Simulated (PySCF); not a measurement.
# C3H4AlFO2: core binding energies at several levels of theory

How much do the core binding energies of C3H4AlFO2 (`[F][Al@@H-]1[O]C=CC=[O+]1`) depend on the level of theory, and what does each level cost?

Computed with PySCF 2.14.0, with density-fitted response routines of our own, on a single molecule in the gas phase. Atoms are numbered from 0 throughout.

### Step 1. Starting geometry

11 atoms, charge 0, multiplicity 1; geometry from: GFN2-xTB. The atoms were then displaced at random by about 0.01 Å, so the start is not that level's minimum.

Bonds of the start (Å): F0–Al1 1.65, Al1–O2 1.81, O2–C3 1.32, C3–C4 1.36, C4–C5 1.40, C5–O6 1.25, O6–Al1 1.83, Al1–H7 1.50, C3–H8 1.07, C4–H9 1.07, C5–H10 1.09.

### Step 2. Geometry optimisation at PBE0-D3(BJ)/def2-SVP

What the job is given:

```
{"job": {"xc": "PBE0", "basis": "def2-SVP", "d3": "d3bj", "grid": 1, "shake": 0.01, "kind": "geom"}, "charge": 0, "multiplicity": 1}
F     -2.623600    -0.228970     1.457600
Al    -1.809770    -0.098290     0.033910
O     -0.478290    -1.325370    -0.011080
C      0.825850    -1.156330    -0.081120
C      1.423080     0.070770    -0.088540
C      0.666010     1.241050     0.036500
O     -0.581500     1.261560     0.120550
H     -2.461160    -0.063770    -1.313680
H      1.404150    -2.061440    -0.119560
H      2.495290     0.133840    -0.129860
H      1.178070     2.201120     0.079600
```

Launch:

```sh
> OMP_NUM_THREADS=1 python probes_run.py task.json out
```

This one command runs all jobs of the session in turn.

The program printed:

```text
step   0  E = -608.73886560  max force = 0.069886
step   1  E = -608.74673343  max force = 0.009436
step   2  E = -608.74734219  max force = 0.008978
step   3  E = -608.74749624  max force = 0.009837
step   4  E = -608.74796169  max force = 0.001531
step   5  E = -608.74801289  max force = 0.000765
step   6  E = -608.74805317  max force = 0.000957
step   7  E = -608.74807435  max force = 0.000842
step   8  E = -608.74808897  max force = 0.000831
step   9  E = -608.74809345  max force = 0.000401
optimisation converged
```

Run time: 58 s. Hardware: 1 thread of Arm Neoverse V1, shared host; peak memory 0.53 GiB.

Along the way:

| step | energy from step 0 (eV) | largest force component (eV/Å) |
| --- | --- | --- |
| 0 | 0.0000 | 3.5937 |
| 1 | -0.2141 | 0.4852 |
| 2 | -0.2307 | 0.4617 |
| 3 | -0.2349 | 0.5058 |
| 4 | -0.2475 | 0.0787 |
| 5 | -0.2489 | 0.0393 |
| 6 | -0.2500 | 0.0492 |
| 7 | -0.2506 | 0.0433 |
| 8 | -0.2510 | 0.0427 |
| 9 | -0.2511 | 0.0206 |

Distances of close pairs at the start and the end, largest changes first:

| bond | before (Å) | after (Å) | change (Å) |
| --- | --- | --- | --- |
| Al1–H7 | 1.497 | 1.571 | +0.074 |
| O2–C3 | 1.317 | 1.268 | -0.049 |
| Al1–O2 | 1.811 | 1.850 | +0.039 |
| C3–C4 | 1.365 | 1.396 | +0.032 |
| C3–H8 | 1.075 | 1.103 | +0.029 |
| F0–Al1 | 1.645 | 1.672 | +0.027 |
| Al1–O6 | 1.834 | 1.852 | +0.018 |
| C5–O6 | 1.251 | 1.268 | +0.017 |

The end geometry stands in the next job.

| at the end point | value |
| --- | --- |
| point group (found at 0.08 Å tolerance) | Cs |
| rotational constants (GHz, main isotopes) | 3.823, 1.981, 1.533 |
| dipole moment (D) | 5.15 |

### Step 3. Core holes by ΔSCF: SCAN, X2C

What the job is given:

```
{"job": {"kind": "xps"}, "charge": 0, "multiplicity": 1}
F     -2.543085    -0.125823     1.269359
Al    -1.769820    -0.071802    -0.212075
O     -0.453864    -1.371687    -0.189720
C      0.784558    -1.190445     0.015336
C      1.410279     0.049134     0.161836
C      0.686299     1.239805     0.063352
O     -0.562000     1.330266    -0.138212
H     -2.619021    -0.080077    -1.533973
H      1.400390    -2.104519     0.068050
H      2.485655     0.089137     0.331726
H      1.227439     2.197091     0.155389
```

With the program's defaults for keys left out, this is: delta-SCF UKS SCAN, pcX-2 on the ionised atom, pcseg-1 elsewhere, spin-free X2C.

The program printed:

```text
ground state, core basis on atom 0 (F), 153 functions
  cycle   1  E = -609.87459852  |g| = 1.06e+00
  cycle   2  E = -609.10575032  |g| = 2.30e+00
  cycle   3  E = -610.04981069  |g| = 2.49e-01
  cycle   4  E = -610.06367824  |g| = 1.22e-01
  cycle   5  E = -610.06681497  |g| = 5.45e-02
  cycle   6  E = -610.06724641  |g| = 1.32e-02
  cycle   7  E = -610.06727557  |g| = 6.33e-03
  cycle   8  E = -610.06728258  |g| = 1.27e-03
  cycle   9  E = -610.06728288  |g| = 8.94e-04
  cycle  10  E = -610.06728312  |g| = 2.54e-04
  E(ground) = -610.10850133 Eh
hole in F 1s of atom 0
  cycle   1  E = -583.78319371  |g| = 2.58e+00
  cycle   2  E = -583.85199768  |g| = 2.06e+00
  cycle   3  E = -584.65805005  |g| = 2.24e-01
  cycle   4  E = -584.66588320  |g| = 8.09e-02
  cycle   5  E = -584.66806262  |g| = 5.46e-02
  cycle   6  E = -584.66926512  |g| = 1.78e-02
  cycle   7  E = -584.66939136  |g| = 3.54e-03
  cycle   8  E = -584.66939519  |g| = 1.91e-03
  cycle   9  E = -584.66939618  |g| = 9.84e-04
  cycle  10  E = -584.66939621  |g| = 5.73e-04
  cycle  11  E = -584.66939682  |g| = 9.30e-05
  E(ion) = -584.71818169 Eh   <S^2> = 0.7566   hole on atom = 1.000   binding energy = 690.906 eV
ground state, core basis on atom 1 (Al), 164 functions
  cycle   1  E = -610.10309071  |g| = 2.57e-01
  cycle   2  E = -610.10073169  |g| = 1.59e-01
  cycle   3  E = -610.10130741  |g| = 1.41e-01
  cycle   4  E = -610.10442563  |g| = 2.37e-02
  cycle   5  E = -610.10449726  |g| = 1.09e-02
  cycle   6  E = -610.10452017  |g| = 5.14e-04
  cycle   7  E = -610.10452040  |g| = 4.46e-04
  E(ground) = -610.10581407 Eh
hole in Al 1s of atom 1
  cycle   1  E = -551.51138488  |g| = 3.97e+00
  cycle   2  E = -551.90877006  |g| = 1.89e+00
  cycle   3  E = -552.30859128  |g| = 6.66e-01
  cycle   4  E = -552.43512611  |g| = 4.15e-01
  cycle   5  E = -552.48723092  |g| = 1.28e-01
  cycle   6  E = -552.49357652  |g| = 3.34e-02
  cycle   7  E = -552.49379158  |g| = 2.28e-02
  cycle   8  E = -552.49400439  |g| = 5.39e-03
  cycle   9  E = -552.49401886  |g| = 1.32e-03
  cycle  10  E = -552.49401895  |g| = 1.34e-03
  cycle  11  E = -552.49401861  |g| = 2.10e-04
  E(ion) = -552.49765608 Eh   <S^2> = 0.7516   hole on atom = 1.000   binding energy = 1567.598 eV
hole in Al 2p of atom 1
  cycle   1  E = -606.85294385  |g| = 1.08e+00
  cycle   2  E = -606.89026714  |g| = 8.65e-01
  cycle   3  E = -607.07764175  |g| = 3.14e-01
  cycle   4  E = -607.11084448  |g| = 1.12e-01
  cycle   5  E = -607.11407426  |g| = 4.92e-02
  cycle   6  E = -607.11489227  |g| = 1.94e-02
  cycle   7  E = -607.11502716  |g| = 6.95e-03
  cycle   8  E = -607.11504759  |g| = 1.81e-03
  cycle   9  E = -607.11504919  |g| = 6.57e-04
  cycle  10  E = -607.11504895  |g| = 2.59e-04
  E(ion) = -607.12340480 Eh   <S^2> = 0.7514   hole on atom = 1.004   binding energy = 81.155 eV
  2p3/2 = 80.866 eV   2p1/2 = 81.329 eV
ground state, core basis on atom 2 (O), 153 functions
  cycle   1  E = -610.05371545  |g| = 1.10e-01
  cycle   2  E = -610.04934792  |g| = 1.58e-01
  cycle   3  E = -610.05354801  |g| = 6.61e-02
  cycle   4  E = -610.05440972  |g| = 2.01e-02
  cycle   5  E = -610.05450798  |g| = 3.86e-03
  cycle   6  E = -610.05451061  |g| = 1.36e-03
  cycle   7  E = -610.05451023  |g| = 3.92e-04
  E(ground) = -610.08962183 Eh
hole in O 1s of atom 2
  cycle   1  E = -589.40277791  |g| = 2.23e+00
  cycle   2  E = -588.60594581  |g| = 2.34e+00
  cycle   3  E = -589.98202213  |g| = 6.91e-01
  cycle   4  E = -589.97826494  |g| = 6.81e-01
  cycle   5  E = -590.23536018  |g| = 1.25e-01
  cycle   6  E = -590.23701920  |g| = 1.12e-01
  cycle   7  E = -590.24212435  |g| = 2.09e-02
  cycle   8  E = -590.24230608  |g| = 8.69e-03
  cycle   9  E = -590.24234346  |g| = 4.11e-03
  cycle  10  E = -590.24235792  |g| = 2.05e-03
  cycle  11  E = -590.24237366  |g| = 1.59e-03
  cycle  12  E = -590.24238904  |g| = 1.26e-03
  cycle  13  E = -590.24240013  |g| = 6.08e-04
  cycle  14  E = -590.24240244  |g| = 2.54e-04
  E(ion) = -590.27844405 Eh   <S^2> = 0.7728   hole on atom = 1.000   binding energy = 539.090 eV
ground state, core basis on atom 3 (C), 153 functions
  cycle   1  E = -610.02644626  |g| = 1.12e-01
  cycle   2  E = -610.01811982  |g| = 2.23e-01
  cycle   3  E = -610.02795385  |g| = 3.04e-02
  cycle   4  E = -610.02798963  |g| = 2.75e-02
  cycle   5  E = -610.02820574  |g| = 4.32e-03
  cycle   6  E = -610.02820969  |g| = 1.58e-03
  cycle   7  E = -610.02821125  |g| = 2.85e-04
  E(ground) = -610.06561557 Eh
hole in C 1s of atom 3
  cycle   1  E = -598.65363470  |g| = 1.50e+00
  cycle   2  E = -596.45425044  |g| = 2.33e+00
  cycle   3  E = -599.04624094  |g| = 5.71e-01
  cycle   4  E = -599.10680797  |g| = 5.25e-01
  cycle   5  E = -599.19464330  |g| = 2.64e-01
  cycle   6  E = -599.20281966  |g| = 2.23e-01
  cycle   7  E = -599.22689814  |g| = 5.46e-02
  cycle   8  E = -599.22830129  |g| = 2.56e-02
  cycle   9  E = -599.22876605  |g| = 1.46e-02
  cycle  10  E = -599.22904728  |g| = 1.17e-02
  cycle  11  E = -599.22935689  |g| = 6.58e-03
  cycle  12  E = -599.22950224  |g| = 2.50e-03
  cycle  13  E = -599.22950838  |g| = 1.22e-03
  cycle  14  E = -599.22951011  |g| = 8.61e-04
  cycle  15  E = -599.22951192  |g| = 1.64e-04
  E(ion) = -599.26592200 Eh   <S^2> = 0.9537   hole on atom = 1.000   binding energy = 293.875 eV
ground state, core basis on atom 4 (C), 153 functions
  cycle   1  E = -610.02617386  |g| = 6.04e-02
  cycle   2  E = -610.02599283  |g| = 3.72e-02
  cycle   3  E = -610.02606434  |g| = 3.34e-02
  cycle   4  E = -610.02626582  |g| = 1.29e-02
  cycle   5  E = -610.02630791  |g| = 1.07e-03
  cycle   6  E = -610.02630844  |g| = 4.98e-04
  E(ground) = -610.06433349 Eh
hole in C 1s of atom 4
  cycle   1  E = -598.74819625  |g| = 1.52e+00
  cycle   2  E = -596.51837312  |g| = 2.25e+00
  cycle   3  E = -599.06583645  |g| = 6.85e-01
  cycle   4  E = -599.24301819  |g| = 4.46e-01
  cycle   5  E = -599.31264897  |g| = 1.59e-01
  cycle   6  E = -599.32041235  |g| = 7.06e-02
  cycle   7  E = -599.32213930  |g| = 2.15e-02
  cycle   8  E = -599.32229094  |g| = 6.31e-03
  cycle   9  E = -599.32231177  |g| = 1.63e-03
  cycle  10  E = -599.32231150  |g| = 1.70e-03
  cycle  11  E = -599.32231335  |g| = 7.51e-04
  cycle  12  E = -599.32231370  |g| = 1.45e-04
  E(ion) = -599.36010177 Eh   <S^2> = 0.7699   hole on atom = 1.000   binding energy = 291.277 eV
```

Wall time 42 s (1 thread of Arm Neoverse V1, shared host); peak memory 0.53 GiB.

Binding energies by hole, beside the orbital energy of the ground state; the difference holds orbital relaxation and, for a density functional, its self-interaction error:

| hole | stands for | environment | ΔSCF (eV; 2p as the shell's mean) | −ε (eV) | ⟨S²⟩ |
| --- | --- | --- | --- | --- | --- |
| F1s on F0 | F0 | fluorine bonded to Al | 690.91 | 664.8 | 0.757 |
| Al1s on Al1 | Al1 | aluminium bonded to F, 2 O, H, in a 6-membered ring | 1567.60 | 1518.3 | 0.752 |
| Al2p on Al1 | Al1 | aluminium bonded to F, 2 O, H, in a 6-membered ring | 81.02 | 70.8 | 0.751 |
| O1s on O2 | O2, O6 | oxygen bonded to C, Al, in a 6-membered ring | 539.09 | 517.9 | 0.773 |
| C1s on C3 | C3, C5 | alkene carbon bearing oxygen | 293.87 (doubtful) | 277.2 | 0.954 |
| C1s on C4 | C4 | β carbon of an enol-ether or enamine type C=C | 291.28 | 274.5 | 0.770 |

Each hole run stands for the others of its class of like atoms.

Doubtful: the ion did not converge, its hole moved, or its ⟨S²⟩ is well above 0.75.

With the spin-orbit splitting: Al1 2p3/2 80.87, 2p1/2 81.33 eV. The table gives each 2p level as the mean over the whole 2p shell (two parts 2p3/2, one part 2p1/2), which differs a little from the single hole in the log.

### Step 4. X-ray photoelectron lines: B3LYP, X2C

Settings changed since step 3:

```diff
@@ -1,2 +1,2 @@
-{"job": {"kind": "xps"}, "charge": 0, "multiplicity": 1}
+{"job": {"kind": "xps", "xc": "B3LYP"}, "charge": 0, "multiplicity": 1}
 F     -2.543085    -0.125823     1.269359
```

Method: delta-SCF UKS B3LYP, pcX-2 on the ionised atom, pcseg-1 elsewhere, spin-free X2C.

The program printed:

```text
ground state, core basis on atom 0 (F), 153 functions
  cycle   1  E = -610.03595700  |g| = 1.09e+00
  cycle   2  E = -609.42000320  |g| = 2.15e+00
  cycle   3  E = -610.23764633  |g| = 1.88e-01
  cycle   4  E = -610.24477307  |g| = 9.92e-02
  cycle   5  E = -610.24675131  |g| = 2.86e-02
  cycle   6  E = -610.24688219  |g| = 6.20e-03
  cycle   7  E = -610.24688866  |g| = 1.62e-03
  cycle   8  E = -610.24688910  |g| = 3.12e-04
  E(ground) = -610.24685611 Eh
hole in F 1s of atom 0
  cycle   1  E = -583.97153935  |g| = 2.60e+00
  cycle   2  E = -584.09844143  |g| = 2.04e+00
  cycle   3  E = -584.85899825  |g| = 2.03e-01
  cycle   4  E = -584.86644520  |g| = 3.49e-02
  cycle   5  E = -584.86692575  |g| = 1.87e-02
  cycle   6  E = -584.86706351  |g| = 8.21e-03
  cycle   7  E = -584.86709026  |g| = 1.04e-03
  cycle   8  E = -584.86708966  |g| = 5.65e-04
  cycle   9  E = -584.86708952  |g| = 1.74e-04
  E(ion) = -584.86706656 Eh   <S^2> = 0.7544   hole on atom = 1.000   binding energy = 690.619 eV
ground state, core basis on atom 1 (Al), 164 functions
  cycle   1  E = -610.24888192  |g| = 1.48e-01
  cycle   2  E = -610.24865376  |g| = 7.66e-02
  cycle   3  E = -610.24889461  |g| = 6.03e-02
  cycle   4  E = -610.24946047  |g| = 1.27e-02
  cycle   5  E = -610.24948052  |g| = 4.62e-03
  cycle   6  E = -610.24948532  |g| = 2.01e-04
  E(ground) = -610.24931358 Eh
hole in Al 1s of atom 1
  cycle   1  E = -551.68606228  |g| = 4.02e+00
  cycle   2  E = -552.18197572  |g| = 1.82e+00
  cycle   3  E = -552.57183383  |g| = 5.35e-01
  cycle   4  E = -552.64478383  |g| = 3.36e-01
  cycle   5  E = -552.68029454  |g| = 7.17e-02
  cycle   6  E = -552.68234382  |g| = 1.64e-02
  cycle   7  E = -552.68241896  |g| = 8.33e-03
  cycle   8  E = -552.68244732  |g| = 1.80e-03
  cycle   9  E = -552.68244824  |g| = 2.21e-04
  E(ion) = -552.68224443 Eh   <S^2> = 0.7516   hole on atom = 1.000   binding energy = 1566.480 eV
hole in Al 2p of atom 1
  cycle   1  E = -607.01105966  |g| = 1.09e+00
  cycle   2  E = -607.10190100  |g| = 7.88e-01
  cycle   3  E = -607.25439452  |g| = 2.28e-01
  cycle   4  E = -607.27139710  |g| = 7.82e-02
  cycle   5  E = -607.27310527  |g| = 2.74e-02
  cycle   6  E = -607.27338144  |g| = 8.57e-03
  cycle   7  E = -607.27340992  |g| = 1.89e-03
  cycle   8  E = -607.27341087  |g| = 5.26e-04
  cycle   9  E = -607.27341121  |g| = 1.24e-04
  E(ion) = -607.27321424 Eh   <S^2> = 0.7515   hole on atom = 1.004   binding energy = 80.984 eV
  2p3/2 = 80.908 eV   2p1/2 = 81.340 eV
ground state, core basis on atom 2 (O), 153 functions
  cycle   1  E = -610.22425571  |g| = 7.39e-02
  cycle   2  E = -610.22345380  |g| = 7.71e-02
  cycle   3  E = -610.22425132  |g| = 4.12e-02
  cycle   4  E = -610.22455831  |g| = 6.43e-03
  cycle   5  E = -610.22456654  |g| = 1.73e-03
  cycle   6  E = -610.22456829  |g| = 4.83e-04
  E(ground) = -610.22449130 Eh
hole in O 1s of atom 2
  cycle   1  E = -589.58596253  |g| = 2.24e+00
  cycle   2  E = -588.99023949  |g| = 2.28e+00
  cycle   3  E = -590.27581639  |g| = 5.43e-01
  cycle   4  E = -590.28143434  |g| = 5.13e-01
  cycle   5  E = -590.42079226  |g| = 6.34e-02
  cycle   6  E = -590.42178663  |g| = 4.29e-02
  cycle   7  E = -590.42249287  |g| = 1.14e-02
  cycle   8  E = -590.42254591  |g| = 2.79e-03
  cycle   9  E = -590.42254804  |g| = 1.34e-03
  cycle  10  E = -590.42254912  |g| = 4.73e-04
  E(ion) = -590.42234907 Eh   <S^2> = 0.7576   hole on atom = 1.000   binding energy = 538.844 eV
ground state, core basis on atom 3 (C), 153 functions
  cycle   1  E = -610.19906980  |g| = 8.12e-02
  cycle   2  E = -610.19664760  |g| = 1.34e-01
  cycle   3  E = -610.19989134  |g| = 1.63e-02
  cycle   4  E = -610.19991754  |g| = 1.06e-02
  cycle   5  E = -610.19994812  |g| = 1.20e-03
  cycle   6  E = -610.19994873  |g| = 5.37e-04
  cycle   7  E = -610.19994886  |g| = 1.17e-04
  E(ground) = -610.19940074 Eh
hole in C 1s of atom 3
  cycle   1  E = -598.82827579  |g| = 1.51e+00
  cycle   2  E = -596.83686696  |g| = 2.23e+00
  cycle   3  E = -599.23682580  |g| = 5.12e-01
  cycle   4  E = -599.34049414  |g| = 3.49e-01
  cycle   5  E = -599.37258445  |g| = 2.21e-01
  cycle   6  E = -599.38986081  |g| = 9.92e-02
  cycle   7  E = -599.39367042  |g| = 3.20e-02
  cycle   8  E = -599.39413905  |g| = 9.65e-03
  cycle   9  E = -599.39424956  |g| = 5.39e-03
  cycle  10  E = -599.39432449  |g| = 4.04e-03
  cycle  11  E = -599.39444696  |g| = 2.63e-03
  cycle  12  E = -599.39457207  |g| = 1.25e-03
  cycle  13  E = -599.39458417  |g| = 4.76e-04
  E(ion) = -599.39412304 Eh   <S^2> = 0.8511   hole on atom = 1.000   binding energy = 294.027 eV
ground state, core basis on atom 4 (C), 153 functions
  cycle   1  E = -610.19806620  |g| = 4.33e-02
  cycle   2  E = -610.19799290  |g| = 2.33e-02
  cycle   3  E = -610.19800001  |g| = 2.25e-02
  cycle   4  E = -610.19812262  |g| = 5.75e-03
  cycle   5  E = -610.19812839  |g| = 5.48e-04
  cycle   6  E = -610.19812991  |g| = 2.24e-04
  E(ground) = -610.19755548 Eh
hole in C 1s of atom 4
  cycle   1  E = -598.92400917  |g| = 1.52e+00
  cycle   2  E = -598.05444473  |g| = 2.00e+00
  cycle   3  E = -599.34564812  |g| = 6.07e-01
  cycle   4  E = -599.42856420  |g| = 4.08e-01
  cycle   5  E = -599.49003789  |g| = 4.76e-02
  cycle   6  E = -599.49081282  |g| = 1.69e-02
  cycle   7  E = -599.49092045  |g| = 4.76e-03
  cycle   8  E = -599.49092782  |g| = 1.92e-03
  cycle   9  E = -599.49093096  |g| = 4.02e-04
  E(ion) = -599.49040082 Eh   <S^2> = 0.7606   hole on atom = 1.000   binding energy = 291.357 eV
```

Wall time 64 s (1 thread of Arm Neoverse V1, shared host); peak memory 0.63 GiB.

Binding energies by hole, beside the orbital energy of the ground state; the difference holds orbital relaxation and, for a density functional, its self-interaction error:

| hole | stands for | environment | ΔSCF (eV; 2p as the shell's mean) | −ε (eV) | ⟨S²⟩ |
| --- | --- | --- | --- | --- | --- |
| F1s on F0 | F0 | fluorine bonded to Al | 690.62 | 670.3 | 0.754 |
| Al1s on Al1 | Al1 | aluminium bonded to F, 2 O, H, in a 6-membered ring | 1566.48 | 1527.4 | 0.752 |
| Al2p on Al1 | Al1 | aluminium bonded to F, 2 O, H, in a 6-membered ring | 81.05 | 72.9 | 0.752 |
| O1s on O2 | O2, O6 | oxygen bonded to C, Al, in a 6-membered ring | 538.84 | 522.2 | 0.758 |
| C1s on C3 | C3, C5 | alkene carbon bearing oxygen | 294.03 (doubtful) | 280.5 | 0.851 |
| C1s on C4 | C4 | β carbon of an enol-ether or enamine type C=C | 291.36 | 277.9 | 0.761 |

Each hole run stands for the others of its class of like atoms.

Doubtful: the ion did not converge, its hole moved, or its ⟨S²⟩ is well above 0.75.

With the spin-orbit splitting: Al1 2p3/2 80.91, 2p1/2 81.34 eV. The table gives each 2p level as the mean over the whole 2p shell (two parts 2p3/2, one part 2p1/2), which differs a little from the single hole in the log.

(Continued in part 2 of 4.)
